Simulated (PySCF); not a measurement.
# PBE/STO-3G run of NBrO (nitrosyl bromide)

What is the vertical ionisation energy of NBrO (nitrosyl bromide) at PBE/STO-3G? 

Program for the calculation: PySCF 2.14.0.

**1. The system as given**

NBrO: 3 atoms, total charge 0, spin state singlet. SMILES: `O=NBr`. The shape is that of a PBE0-D4/def2-TZVP optimisation.

Bond lengths: O1–N2 1.126 Å, N2–Br3 2.117 Å. Angles: O1–N2–Br3 114.9°.

**2. The energy at PBE/STO-3G**

start.xyz

```xyz
3
BrNO
O      0.941780    -0.646800     0.448530
N     -0.044940    -0.636480    -0.092930
Br    -0.896840     1.283280    -0.355590
```

calc.py

```python
from pyscf import gto, dft

mol = gto.Mole()
mol.atom = 'start.xyz'
mol.max_memory = 1860
mol.verbose = 3
mol.basis = 'sto-3g'
mol.build()

myscf = dft.RKS(mol)
myscf.xc = 'pbe'
myscf.grids.level = 5
myscf.conv_tol = 1e-10
myscf.kernel()
if not myscf.converged:
    myscf = myscf.newton().run(myscf.mo_coeff, myscf.mo_occ)

e_final = myscf.e_tot
print('E(%s) = %.9f' % ('PBE', e_final))
```

Run with:

```sh
$ OMP_NUM_THREADS=1 python calc.py
```

The log of the run:

```text
converged SCF energy = -2673.57333601138
E(PBE) = -2673.573336011
```

It took 3.6 s on 1 thread of Arm Neoverse V2, shared host; peak memory 0.23 GiB.

**3. The doublet cation, same level**

job.py

```python
from pyscf import gto, dft

system = gto.M(
    atom='''
O    0.941780  -0.646800   0.448530
N   -0.044940  -0.636480  -0.092930
Br  -0.896840   1.283280  -0.355590
''',
    verbose=3,
    charge=1,
    spin=1,
    basis='sto-3g',
    max_memory=1860,
)

mf = dft.UKS(system, xc='pbe')
mf.grids.level = 5
mf.conv_tol = 1e-10
mf.kernel()
if not mf.converged:
    mf = mf.newton().run(mf.mo_coeff, mf.mo_occ)

e_tot = mf.e_tot
print(f'total energy: {e_tot:.8f} hartree')
```

Run with:

```sh
$ OMP_NUM_THREADS=1 python job.py
```

The log of the run:

```text
WARN: HOMO -0.404032307219565 >= LUMO -0.404032307219555

converged SCF energy = -2673.27161635563  <S^2> = 0.752131  2S+1 = 2.0021299
total energy: -2673.27161636 hartree
```

Run time: 6 s. Hardware: 1 thread of Arm Neoverse V2, shared host; peak memory 0.23 GiB.

**4. Outcome**

At PBE/STO-3G:

```
                                          quantity           value
                        singlet NBrO: total energy  -2673.57334 Eh
                       singlet NBrO: dipole moment          1.40 D
                         singlet NBrO: HOMO energy        -3.46 eV
                         singlet NBrO: LUMO energy        -1.69 eV
                       singlet NBrO: HOMO–LUMO gap         1.77 eV
                      doublet cation: total energy  -2673.27162 Eh
doublet cation: HOMO energy (highest over α and β)       -13.26 eV
 doublet cation: LUMO energy (lowest over α and β)       -12.82 eV
                              doublet cation: ⟨S²⟩           0.752
vertical ionisation energy (to the doublet cation)        8.210 eV
```

Removing an electron at fixed nuclei costs 8.21 eV (792 kJ/mol). −ε(HOMO) before ionisation, 3.46 eV, is 4.75 eV below this ionisation energy. In a minimal basis such a difference can be off by several eV, whatever the method.
